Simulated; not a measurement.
# Alloy of CdS and HgS (30 of 32 Cd sites exchanged), 64 atoms

Aim: relax the alloy cell and compare the gap by PBEsol, HSE06 and r²SCAN.

Method: density functional theory, PAW datasets, plane waves.

## 1. Starting point

64 atoms (30 Hg, 32 S, 2 Cd); a = 11.748 Å, b = 11.748 Å, c = 11.748 Å, α = 90.00°, β = 90.00°, γ = 90.00°. All atoms were shaken off their sites by about 0.02 Å along each axis.

Plan of the steps: (2) PBEsol cell relaxation at the single k point (¼, ¼, ¼), on 1 × NVIDIA GB300 Max-Q with 8 threads of Arm Neoverse-V2; (3) HSE06 single point at the Γ point alone, on 1 × NVIDIA GB300 Max-Q with 8 threads of Arm Neoverse-V2; (4) r²SCAN single point at the Γ point alone, on 1 × NVIDIA GB300 Max-Q with 8 threads of Arm Neoverse-V2.

## 2. PBEsol relaxation of the cell and the positions

in.yaml reads:

```yaml
crystal:
  lattice:
    - [11.747784, 0.000000, 0.000000]
    - [0.000000, 11.747784, 0.000000]
    - [0.000000, 0.000000, 11.747784]
  atoms:
    - { symbol: Hg, position: [0.999123, 0.999424, 0.998992] }
    - { symbol: Hg, position: [0.999879, 0.999710, 0.502714] }
    - { symbol: Hg, position: [0.999682, 0.500904, 0.996105] }
    - { symbol: Hg, position: [0.998186, 0.499012, 0.498710] }
    - { symbol: Hg, position: [0.497811, 0.999905, 0.000473] }
    - { symbol: Hg, position: [0.499786, 0.999658, 0.499080] }
    - { symbol: Hg, position: [0.498455, 0.500158, 0.999070] }
    - { symbol: Hg, position: [0.499572, 0.499533, 0.499388] }
    - { symbol: Hg, position: [0.246016, 0.249756, 0.000028] }
    - { symbol: Hg, position: [0.248142, 0.250604, 0.498234] }
    - { symbol: Hg, position: [0.252978, 0.750674, 0.001234] }
    - { symbol: Hg, position: [0.251269, 0.748014, 0.501299] }
    - { symbol: Hg, position: [0.748522, 0.250497, 0.999833] }
    - { symbol: Hg, position: [0.747994, 0.251559, 0.501038] }
    - { symbol: Hg, position: [0.749121, 0.752715, 0.499360] }
    - { symbol: Hg, position: [0.248765, 0.999848, 0.248930] }
    - { symbol: Hg, position: [0.248959, 0.001364, 0.752383] }
    - { symbol: Hg, position: [0.249071, 0.503714, 0.251697] }
    - { symbol: Hg, position: [0.254292, 0.499563, 0.749511] }
    - { symbol: Hg, position: [0.749253, 0.000592, 0.250374] }
    - { symbol: Hg, position: [0.751567, 0.001237, 0.752278] }
    - { symbol: Hg, position: [0.749710, 0.501862, 0.252512] }
    - { symbol: Hg, position: [0.746939, 0.499041, 0.749091] }
    - { symbol: Hg, position: [0.998302, 0.252163, 0.251500] }
    - { symbol: Hg, position: [0.999049, 0.250026, 0.749445] }
    - { symbol: Hg, position: [0.002241, 0.751312, 0.748612] }
    - { symbol: Hg, position: [0.500873, 0.249113, 0.250326] }
    - { symbol: Hg, position: [0.501121, 0.248454, 0.750305] }
    - { symbol: Hg, position: [0.503276, 0.747360, 0.248314] }
    - { symbol: Hg, position: [0.501421, 0.747121, 0.751108] }
    - { symbol: S, position: [0.126488, 0.127366, 0.124246] }
    - { symbol: S, position: [0.125380, 0.123929, 0.623961] }
    - { symbol: S, position: [0.122937, 0.624276, 0.124432] }
    - { symbol: S, position: [0.124954, 0.622280, 0.622920] }
    - { symbol: S, position: [0.622407, 0.123138, 0.126513] }
    - { symbol: S, position: [0.622135, 0.125136, 0.623455] }
    - { symbol: S, position: [0.624143, 0.626105, 0.127646] }
    - { symbol: S, position: [0.623612, 0.621864, 0.622682] }
    - { symbol: S, position: [0.372549, 0.374920, 0.122897] }
    - { symbol: S, position: [0.373396, 0.373716, 0.624744] }
    - { symbol: S, position: [0.374895, 0.875335, 0.123177] }
    - { symbol: S, position: [0.374463, 0.874494, 0.622465] }
    - { symbol: S, position: [0.877332, 0.374665, 0.126085] }
    - { symbol: S, position: [0.875556, 0.373228, 0.626041] }
    - { symbol: S, position: [0.876557, 0.875199, 0.123306] }
    - { symbol: S, position: [0.875559, 0.873535, 0.624716] }
    - { symbol: S, position: [0.374630, 0.121880, 0.374928] }
    - { symbol: S, position: [0.376873, 0.123139, 0.874799] }
    - { symbol: S, position: [0.374927, 0.622771, 0.374776] }
    - { symbol: S, position: [0.375916, 0.627343, 0.876843] }
    - { symbol: S, position: [0.871574, 0.124218, 0.374299] }
    - { symbol: S, position: [0.875479, 0.125926, 0.874918] }
    - { symbol: S, position: [0.873505, 0.625392, 0.372473] }
    - { symbol: S, position: [0.875801, 0.622404, 0.877544] }
    - { symbol: S, position: [0.126390, 0.376689, 0.375489] }
    - { symbol: S, position: [0.124226, 0.376100, 0.875720] }
    - { symbol: S, position: [0.127784, 0.870813, 0.372957] }
    - { symbol: S, position: [0.125202, 0.871526, 0.877067] }
    - { symbol: S, position: [0.623928, 0.378754, 0.377023] }
    - { symbol: S, position: [0.624646, 0.375093, 0.871559] }
    - { symbol: S, position: [0.625263, 0.875522, 0.374981] }
    - { symbol: S, position: [0.623117, 0.874735, 0.874646] }
    - { symbol: Cd, position: [0.751520, 0.750071, 0.001874] }
    - { symbol: Cd, position: [0.999816, 0.749507, 0.246280] }
  symmetry: { detect: false }
kpoints:
  mp_grid: { grid: [1, 1, 1], shift: [0.25, 0.25, 0.25] }
hamiltonian:
  xc: pbesol
scf:
  occupations: { method: fermi_dirac, width: 0.01 }
relax:
  f_tol: 0.03
  max_steps: 80
  escape_saddle: false
  adjacent_minimum: "off"
  cell: { fix: [shape] }
output:
  forces: true
  eigenvalues: true
  populations: true
```

On the command line:

```bash
$ dft run in.yaml --threads 8 --pin off --max-ram 118750MiB --runs-dir r --events-out ev --progress --plain --backend cuda --devices 0,
```

From the report of the run (the log itself wasn't saved):

```csv
item,value
plane waves,31559
k points,1
bands,500
electrons,832
SCF iterations of the last step,4
free energy (eV),-454738.6956
E at zero smearing (eV),-454738.6956
Fermi energy (eV),8.268
largest force (eV/Å),0.025 on atom 41
pressure (GPa),-0.01
```

Wall time 12 s (1 × NVIDIA GB300 Max-Q with 8 threads of Arm Neoverse-V2, shared host); peak host memory 2.3 GiB.

The walk (solves on a freshly chosen basis count as rows, and their energies jump a little):

```
accepted step  energy change (eV)  largest force component (eV/Å)  SCF cycles  pressure (GPa)
            1               0.000                           0.496           8            0.04
            2              -0.214                           0.091           6            0.06
            3              -0.227                           0.054           5           -0.01
            4              -0.231                           0.030           8            0.00
            5              -0.235                           0.022           9           -0.01
            6              -0.235                           0.022           4           -0.01
```

Largest shifts, less the median shift:

```
atom  shift (Å)      dx      dy      dz
 S57      0.066  -0.065   0.015  -0.001
 S59      0.063   0.009  -0.051  -0.036
 S45      0.058  -0.042  -0.041   0.006
 S31      0.058  -0.033  -0.048   0.000
 S54      0.057  -0.026   0.038  -0.034
 S37      0.055   0.011  -0.022  -0.049
 S58      0.051  -0.013   0.035  -0.035
Hg23      0.046   0.036   0.022   0.019
```

|  | before | after | change |
| --- | --- | --- | --- |
| a (Å) | 11.748 | 11.746 | -0.01 % |
| b (Å) | 11.748 | 11.746 | -0.01 % |
| c (Å) | 11.748 | 11.746 | -0.01 % |
| volume (Å³/atom) | 25.333 | 25.324 | -0.04 % |

Bonds in the relaxed cell, counted within a distance cut:

```csv
pair,count,mean (Å),spread (Å),least,most
Cd–S,8,2.527,0.006,2.515,2.532
Hg–S,120,2.544,0.012,2.520,2.558
```

At the single k point (¼, ¼, ¼) the filled levels end at 7.798 eV and the empty ones begin at 8.730 eV, a spacing of 0.93 eV.

## 3. HSE06 on the final geometry

in.yaml reads:

```yaml
crystal:
  lattice:
    - [11.746374, 0.000000, 0.000000]
    - [0.000000, 11.746374, 0.000000]
    - [0.000000, 0.000000, 11.746374]
  atoms:
    - { symbol: Hg, position: [0.999249, 0.998783, 0.000889] }
    - { symbol: Hg, position: [0.000563, 0.999537, 0.499761] }
    - { symbol: Hg, position: [0.000603, 0.501459, 0.999308] }
    - { symbol: Hg, position: [0.000227, 0.500678, 0.500643] }
    - { symbol: Hg, position: [0.499250, 0.000382, 0.000912] }
    - { symbol: Hg, position: [0.499168, 0.000162, 0.500617] }
    - { symbol: Hg, position: [0.499492, 0.499867, 0.000476] }
    - { symbol: Hg, position: [0.500343, 0.500145, 0.499896] }
    - { symbol: Hg, position: [0.249338, 0.250597, 0.001742] }
    - { symbol: Hg, position: [0.250118, 0.250504, 0.500005] }
    - { symbol: Hg, position: [0.249980, 0.750749, 0.000840] }
    - { symbol: Hg, position: [0.250061, 0.750806, 0.499910] }
    - { symbol: Hg, position: [0.750699, 0.250664, 0.000588] }
    - { symbol: Hg, position: [0.750396, 0.250101, 0.500500] }
    - { symbol: Hg, position: [0.750324, 0.751361, 0.500139] }
    - { symbol: Hg, position: [0.249225, 0.999541, 0.251737] }
    - { symbol: Hg, position: [0.250421, 0.000976, 0.750658] }
    - { symbol: Hg, position: [0.250020, 0.501150, 0.251072] }
    - { symbol: Hg, position: [0.251636, 0.499811, 0.750198] }
    - { symbol: Hg, position: [0.751071, 0.999637, 0.250339] }
    - { symbol: Hg, position: [0.750384, 0.000243, 0.751492] }
    - { symbol: Hg, position: [0.751250, 0.500657, 0.250792] }
    - { symbol: Hg, position: [0.750148, 0.500941, 0.750688] }
    - { symbol: Hg, position: [0.000087, 0.250382, 0.249783] }
    - { symbol: Hg, position: [0.000490, 0.250523, 0.750044] }
    - { symbol: Hg, position: [0.001036, 0.750168, 0.749804] }
    - { symbol: Hg, position: [0.501150, 0.249898, 0.249740] }
    - { symbol: Hg, position: [0.501110, 0.249452, 0.750458] }
    - { symbol: Hg, position: [0.501750, 0.749657, 0.249318] }
    - { symbol: Hg, position: [0.501159, 0.750167, 0.750550] }
    - { symbol: S, position: [0.123826, 0.123344, 0.124295] }
    - { symbol: S, position: [0.124045, 0.124166, 0.623820] }
    - { symbol: S, position: [0.123807, 0.625047, 0.125013] }
    - { symbol: S, position: [0.124901, 0.624024, 0.624558] }
    - { symbol: S, position: [0.625044, 0.124108, 0.124127] }
    - { symbol: S, position: [0.624496, 0.123645, 0.624286] }
    - { symbol: S, position: [0.625183, 0.624261, 0.123457] }
    - { symbol: S, position: [0.624422, 0.624566, 0.623911] }
    - { symbol: S, position: [0.374043, 0.374651, 0.125043] }
    - { symbol: S, position: [0.374831, 0.373891, 0.624173] }
    - { symbol: S, position: [0.374072, 0.874319, 0.124820] }
    - { symbol: S, position: [0.373913, 0.874102, 0.624765] }
    - { symbol: S, position: [0.874880, 0.374821, 0.123996] }
    - { symbol: S, position: [0.873939, 0.374605, 0.624558] }
    - { symbol: S, position: [0.873139, 0.871779, 0.123816] }
    - { symbol: S, position: [0.874390, 0.874598, 0.624684] }
    - { symbol: S, position: [0.374163, 0.124387, 0.373831] }
    - { symbol: S, position: [0.374059, 0.124988, 0.874888] }
    - { symbol: S, position: [0.374821, 0.624876, 0.374158] }
    - { symbol: S, position: [0.374186, 0.624762, 0.874672] }
    - { symbol: S, position: [0.874300, 0.124362, 0.374070] }
    - { symbol: S, position: [0.874720, 0.124381, 0.874611] }
    - { symbol: S, position: [0.874901, 0.625390, 0.374387] }
    - { symbol: S, position: [0.873728, 0.625695, 0.874693] }
    - { symbol: S, position: [0.123805, 0.374393, 0.374439] }
    - { symbol: S, position: [0.124337, 0.374562, 0.874389] }
    - { symbol: S, position: [0.122400, 0.872157, 0.372875] }
    - { symbol: S, position: [0.124235, 0.874532, 0.874118] }
    - { symbol: S, position: [0.624801, 0.374457, 0.373963] }
    - { symbol: S, position: [0.624319, 0.374428, 0.874390] }
    - { symbol: S, position: [0.623924, 0.874669, 0.374346] }
    - { symbol: S, position: [0.624415, 0.874256, 0.875499] }
    - { symbol: Cd, position: [0.748934, 0.749629, 0.999300] }
    - { symbol: Cd, position: [0.998611, 0.749112, 0.248554] }
kpoints:
  mp_grid: { grid: [1, 1, 1] }
hamiltonian:
  xc: hse06
scf:
  occupations: { method: fermi_dirac, width: 0.01 }
output:
  forces: true
  eigenvalues: true
  populations: true
  eigenstates: { kpoints: [[0, 0, 0]], e_range: [-6.0, 6.0], localisation: true }
```

On the command line:

```bash
$ dft run in.yaml --threads 8 --pin off --max-ram 118750MiB --runs-dir r --events-out ev --progress --plain --backend cuda --devices 0,
```

The log of this run was not kept. Its report gave:

```
                   item             value
            plane waves             31559
               k points                 1
                  bands               500
              electrons               832
         SCF iterations                36
   outer exchange loops                 2
       free energy (eV)      -459913.1807
E at zero smearing (eV)      -459913.1807
      Fermi energy (eV)             7.777
   largest force (eV/Å)  0.095 on atom 57
```

It took 46 s on 1 × NVIDIA GB300 Max-Q with 8 threads of Arm Neoverse-V2, shared host; peak host memory 5.5 GiB.

The semilocal start had a very small gap; under exact exchange a lower state may exist.

Top filled level 7.500 eV, lowest empty level 8.046 eV: 0.55 eV apart at the Γ point alone.

Frontier states and how far they spread:

```csv
level (eV),spin,filling,atoms sharing it,main element,its share,largest atom
0.00,both,2.00,49.4,S,0.77,–
0.00,both,2.00,49.4,S,0.77,–
0.00,both,2.00,50.4,S,0.75,–
0.55,both,0.00,59.4,Hg,0.60,–
```

The largest force by HSE06 is only 0.09 eV/Å (on S57), so the positions lie close to this level's own in this cell.

## 4. r²SCAN single point

in.yaml, as its differences from that of step 3:

```diff
@@ -73,3 +73,3 @@
 hamiltonian:
-  xc: hse06
+  xc: r2scan
 scf:
```

On the command line:

```bash
$ dft run in.yaml --threads 8 --pin off --max-ram 118750MiB --runs-dir r --events-out ev --progress --plain --backend cuda --devices 0,
```

From the report of the run (the log itself wasn't saved):

```csv
item,value
plane waves,41155
k points,1
bands,500
electrons,832
SCF iterations,16
free energy (eV),-460370.7240
E at zero smearing (eV),-460370.7067
Fermi energy (eV),7.815
largest force (eV/Å),0.047 on atom 41
```

Wall time 6.9 s (1 × NVIDIA GB300 Max-Q with 8 threads of Arm Neoverse-V2, shared host); peak host memory 4.5 GiB.

Levels at the Fermi energy are partly filled, so no gap is read here.

The largest force by r²SCAN is only 0.05 eV/Å (on S41), so the positions lie close to this level's own in this cell.

## 5. Summary of results

| level | time | k points | top filled to lowest empty (eV) |
| --- | --- | --- | --- |
| PBEsol, relaxation | 12 s (GPU) | (¼, ¼, ¼) | 0.93 |
| HSE06 | 46 s (GPU) | Γ | 0.55 |
| r²SCAN | 6.9 s (GPU) | Γ | none |

| quantity | value |
| --- | --- |
| relaxation | 6 recorded steps, 0.24 eV gained |
| largest shift | 0.07 Å (S57) |
| relaxed cell | a = 11.746 Å, b = 11.746 Å, c = 11.746 Å, α = 90.00°, β = 90.00°, γ = 90.00° |
| mean bonds | Cd–S 2.527, Hg–S 2.544 Å |

The relaxation lowers the energy by 0.24 eV; the largest shift is 0.07 Å (S57), while the volume changes by -0.0 %. The mean lengths differ by only 0.02 Å, over all coordinations together. The relaxation ran on other k points, so part of any difference from the later rows can come from the mesh. The price of HSE06 is about 6.7 times the time of r²SCAN here. r²SCAN leaves levels partly filled (a spacing under the smearing width does that too), while HSE06 opens a spacing of 0.55 eV. Spin–orbit coupling is left out, which matters for the band edges of the heavier elements here. With one k point the spacing samples only the states that fold onto it, so it can exceed the gap over the zone.
